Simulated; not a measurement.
# GaN (honeycomb monolayer type, one sheet): from bands to localised orbitals, part 4 of 4

Where do the localised orbitals of GaN (honeycomb monolayer type, one sheet) sit, how far are they spread, and how do the settings change that? The runs, in order: PBE, anion s p, 6×6×1; PBE, anion s p, 12×12×1; PBE, anion p, 6×6×1; PBE, all s p, disentangled, 6×6×1; PBE, cation s and anion p, disentangled, 6×6×1; r2SCAN, anion s p, 6×6×1; r2SCAN, anion p, 6×6×1; r2SCAN, all s p, disentangled, 6×6×1; PBE with spin-orbit coupling, anion s p, 6×6×1; PBE with spin-orbit coupling, cation s and anion p, disentangled, 6×6×1; PBE with spin-orbit coupling, anion p, 6×6×1 (level, trial orbitals, Wannier mesh).

Plane waves, PAW; one sheet in a cell with vacuum, so ε is a mean over the cell's height. The steps go on from the part before.

**11. PBE with spin-orbit coupling, cation s and anion p, disentangled, 6×6×1**

input.yaml

```yaml
crystal:
  lattice:
    - [3.1806424344, 0.0, 0.0]
    - [-1.5903212172, 2.7545171485, 0.0]
    - [0.0, 0.0, 24.6]
  atoms:
    - { symbol: Ga, position: [0.3333333333, 0.6666666667, 0.3333333333] }
    - { symbol: "N", position: [0.6666666667, 0.3333333333, 0.3333333333] }
  periodic: [true, true, false]
kpoints:
  mp_grid: { grid: [9, 9, 1] }
  band_path:
    path:
      - [0, 0, 0]
      - [0.5, 0, 0]
      - [0.3333333333333, 0.3333333333333, 0]
      - [0, 0, 0]
    npoints: 10
hamiltonian:
  xc: pbe
scf:
  occupations: { method: fixed }
  n_extra_bands: 8
magnetization:
  noncollinear: true
  spin_orbit: true
output:
  forces: false
  stress: false
  eigenvalues: true
  wannier:
    kmesh: [6, 6, 1]
    projections: [{ species: Ga, l: s, shell: 4 }, { species: "N", l: p, shell: 2 }]
    minimise: true
    write_hr: true
    conv_tol: 1.0e-08
    max_iter: 3000
    disentanglement: { window: [-15.28, 9.04], frozen_window: [-12.28, -2.16] }
```

The run is started by

```sh
$ dft run input.yaml --threads 4 --pin off --max-ram 5529MiB --backend cpu --events-out ev --progress --plain --runs-dir out
```

Output, cut to the lines that bear on the results:

```text
Warning: RAYON_NUM_THREADS=4 ignored (pool sized by the plan → 4); use --threads N
scf.n_extra_bands = 8 over 18 filled bands (N_el = 18.0): the run solves 26 bands
[...]
Pseudopotentials: kind: paw_fr
Pseudopotential: Ga, paw_fr, valence charge 13, recommended cutoff 420 eV (normal), Ga.paw#standard-fr
Pseudopotential: N, paw_fr, valence charge 5, recommended cutoff 420 eV (normal), N.paw#standard-fr
Functional definition: PBE
[...]
  site 1: m = (+0.0000, +0.0000, +0.0000) μB, |m| = 0.0000 μB  (R = 0.76 Å)
Free energy (F): -4167.276255 eV
[...]
E sigma→0 (E₀):  -4167.276255 eV
Fermi energy:    -5.279425 eV
[...]
--- Band table (eV; the first three rows and the last of 12) ---
[...]
  ° read free of the cell's end (the report's vacuum.weakly_bound_levels)
Wannier search: line search 1 of at most 3000: gauge-dependent spread (as the search counts it) 0.6810620 Å², largest recent change 2.2e-1 Å² and fall left 1.1e-4 Å² against conv_tol 1.0e-8 Å², 0 stops escaped
```

Wall time 33 s (4 threads of Arm Neoverse V2, shared host); peak memory 0.87 GiB.

The windows are typed on the program's own energy scale, on which the last band filled by count tops at -5.28 eV.

The head of wannier.spreads.toml:

```toml
omega_i_ang2 = 12.124651815007894
omega_d_ang2 = 0.07637953452375026
omega_od_ang2 = 0.6041067755560178
omega_total_ang2 = 12.805138125087662
least_projectability = 0.2741251374913733
b_vectors_match_mmn = true
n_iter = 8
converged = true
rejected_fitted_steps = 0
dis_converged = true
dis_n_iter = 136
dis_n_moved = 0
dis_level_miss = 0.007277270415496971
```

The functions (centres in Å, on-site energies from the top of the filled bands):

| n | x | y | z | spread (Å²) | on-site (eV) | nearest atoms | distance (Å) |
| --- | --- | --- | --- | --- | --- | --- | --- |
| 1 | 0.000 | 1.836 | 8.200 | 2.303 | 3.570 | Ga1 | 0.00 |
| 2 | 0.000 | 1.836 | 8.200 | 2.303 | 3.570 | Ga1 | 0.00 |
| 3 | 1.590 | 0.918 | 8.200 | 1.551 | -1.037 | N2 | 0.00 |
| 4 | 1.590 | 0.918 | 8.200 | 1.551 | -1.037 | N2 | 0.00 |
| 5 | 1.590 | 0.957 | 8.200 | 1.275 | -2.178 | N2 | 0.04 |
| 6 | 1.590 | 0.957 | 8.200 | 1.275 | -2.178 | N2 | 0.04 |
| 7 | 1.590 | 0.879 | 8.200 | 1.275 | -2.178 | N2 | 0.04 |
| 8 | 1.590 | 0.879 | 8.200 | 1.275 | -2.178 | N2 | 0.04 |

Along the path each interpolated band stays within 0.01, 0.01, 0.03, 0.03, 0.01, 0.00, 0.91, 0.91 eV of the nearest computed level, from the lowest band up; bands outside the frozen window needn't match, and between the mesh's points a coarse mesh lets the others stray too.

The least projectability is 0.27: some state is hardly reached by the trial orbitals.

**12. PBE with spin-orbit coupling, anion p, 6×6×1**

input.yaml: that of step 11 with these lines changed.

```diff
@@ -22,3 +22,3 @@
   occupations: { method: fixed }
-  n_extra_bands: 8
+  n_extra_bands: 6
 magnetization:
@@ -32,3 +32,3 @@
     kmesh: [6, 6, 1]
-    projections: [{ species: Ga, l: s, shell: 4 }, { species: "N", l: p, shell: 2 }]
+    projections: [{ species: "N", l: p, shell: 2 }]
     minimise: true
@@ -37,2 +37 @@
     max_iter: 3000
-    disentanglement: { window: [-15.28, 9.04], frozen_window: [-12.28, -2.16] }
```

The run is started by

```sh
$ dft run input.yaml --threads 4 --pin off --max-ram 5529MiB --backend cpu --events-out ev --progress --plain --runs-dir out
```

Output, cut to the lines that bear on the results:

```text
Warning: RAYON_NUM_THREADS=4 ignored (pool sized by the plan → 4); use --threads N
scf.n_extra_bands = 6 over 18 filled bands (N_el = 18.0): the run solves 24 bands
[...]
Pseudopotentials: kind: paw_fr
Pseudopotential: Ga, paw_fr, valence charge 13, recommended cutoff 420 eV (normal), Ga.paw#standard-fr
Pseudopotential: N, paw_fr, valence charge 5, recommended cutoff 420 eV (normal), N.paw#standard-fr
Functional definition: PBE
[...]
  site 0: m = (+0.0000, +0.0000, +0.0000) μB, |m| = 0.0000 μB  (R = 0.76 Å)
  site 1: m = (+0.0000, +0.0000, +0.0000) μB, |m| = 0.0000 μB  (R = 0.76 Å)
Free energy (F): -4167.276255 eV
[...]
E sigma→0 (E₀):  -4167.276255 eV
Fermi energy:    -5.279435 eV
[...]
--- Band table (eV; the first three rows and the last of 12) ---
[... band rows left out ...]
[...]
Wannier search: line search 1 of at most 3000: gauge-dependent spread (as the search counts it) 0.1703813 Å², largest recent change 1.5e-2 Å² and fall left 3.7e-6 Å² against conv_tol 1.0e-8 Å², 0 stops escaped
```

Wall time 11 s (4 threads of Arm Neoverse V2, shared host); peak memory 0.82 GiB.

wannier.win names the bands that the functions span: 13-18 (counted from 1; 18 are filled).

The head of wannier.spreads.toml:

```toml
omega_i_ang2 = 9.282203578175597
omega_d_ang2 = 0.020492837378605088
omega_od_ang2 = 0.14987075410416015
omega_total_ang2 = 9.452567169658362
least_projectability = 0.7516694461624115
b_vectors_match_mmn = true
n_iter = 8
converged = true
rejected_fitted_steps = 0
```

The functions (centres in Å, on-site energies from the top of the filled bands):

| n | x | y | z | spread (Å²) | on-site (eV) | nearest atoms | distance (Å) |
| --- | --- | --- | --- | --- | --- | --- | --- |
| 1 | 1.590 | 0.918 | 8.200 | 1.551 | -1.037 | N2 | 0.00 |
| 2 | 1.590 | 0.918 | 8.200 | 1.551 | -1.037 | N2 | 0.00 |
| 3 | 1.590 | 1.053 | 8.200 | 1.588 | -3.325 | N2 | 0.13 |
| 4 | 1.590 | 1.053 | 8.200 | 1.588 | -3.325 | N2 | 0.13 |
| 5 | 1.590 | 0.780 | 8.200 | 1.588 | -3.323 | N2 | 0.14 |
| 6 | 1.590 | 0.780 | 8.200 | 1.588 | -3.323 | N2 | 0.14 |

Along the path each interpolated band stays within 0.04, 0.04, 0.06, 0.06, 0.01, 0.00 eV of the nearest computed level, from the lowest band up.

**13. All runs side by side**

| run | functions | total spread (Å²) | invariant part (Å²) | mean spread (Å²) | largest miss of a band (eV) | time |
| --- | --- | --- | --- | --- | --- | --- |
| PBE, anion s p, 6×6×1 | 4 | 6.281 | 6.052 | 1.570 | 0.06 | 2.5 s |
| PBE, anion s p, 12×12×1 | 4 | 6.630 | 6.425 | 1.658 | 0.00 | 3.3 s |
| PBE, anion p, 6×6×1 | 3 | 4.725 | 4.640 | 1.575 | 0.06 | 2.4 s |
| PBE, all s p, disentangled, 6×6×1 | 8 | 10.350 | 8.412 | 1.294 | 5.07 | 9.5 s |
| PBE, cation s and anion p, disentangled, 6×6×1 | 4 | 6.402 | 6.062 | 1.600 | 0.91 | 6.6 s |
| r2SCAN, anion s p, 6×6×1 | 4 | 5.942 | 5.696 | 1.485 | 0.05 | 5.2 s |
| r2SCAN, anion p, 6×6×1 | 3 | 4.612 | 4.535 | 1.537 | 0.05 | 5.8 s |
| r2SCAN, all s p, disentangled, 6×6×1 | 8 | 10.673 | 8.694 | 1.334 | 5.75 | 18 s |
| PBE with spin-orbit coupling, anion s p, 6×6×1 | 8 | 12.627 | 12.168 | 1.578 | 0.06 | 12 s |
| PBE with spin-orbit coupling, cation s and anion p, disentangled, 6×6×1 | 8 | 12.805 | 12.125 | 1.601 | 0.91 | 33 s |
| PBE with spin-orbit coupling, anion p, 6×6×1 | 6 | 9.453 | 9.282 | 1.575 | 0.06 | 11 s |

**14. Results**

What follows sums up all 4 parts.

| quantity | value |
| --- | --- |
| total spread, PBE, anion s p, 6×6×1 | 6.28 Å² over 4 functions |
| total spread, PBE, anion s p, 12×12×1 | 6.63 Å² over 4 functions |
| total spread, PBE, anion p, 6×6×1 | 4.73 Å² over 3 functions |
| total spread, PBE, all s p, disentangled, 6×6×1 | 10.35 Å² over 8 functions |
| total spread, PBE, cation s and anion p, disentangled, 6×6×1 | 6.40 Å² over 4 functions |
| total spread, r2SCAN, anion s p, 6×6×1 | 5.94 Å² over 4 functions |
| total spread, r2SCAN, anion p, 6×6×1 | 4.61 Å² over 3 functions |
| total spread, r2SCAN, all s p, disentangled, 6×6×1 | 10.67 Å² over 8 functions |
| total spread, PBE with spin-orbit coupling, anion s p, 6×6×1 | 12.63 Å² over 8 functions |
| total spread, PBE with spin-orbit coupling, cation s and anion p, disentangled, 6×6×1 | 12.81 Å² over 8 functions |
| total spread, PBE with spin-orbit coupling, anion p, 6×6×1 | 9.45 Å² over 6 functions |
| centres of the first set | 0.27 to 0.29 Å from the nearest atom |

**Reading.** With PBE, anion s p, 6×6×1 the 4 functions move off the atoms, with a mean spread of 1.57 Å²; 96 % of the total is gauge invariant. The total spread goes from 6.28 Å² on 6×6×1 to 6.63 Å² on 12×12×1: finite differences in k understate it on coarse meshes, while the largest miss of a band goes from 0.06 to 0.00 eV. On one set and mesh the functional gives 6.28 (PBE), 5.94 (r2SCAN) Å². The disentangled models miss some band by up to 5.8 eV, which may lie outside their frozen windows.
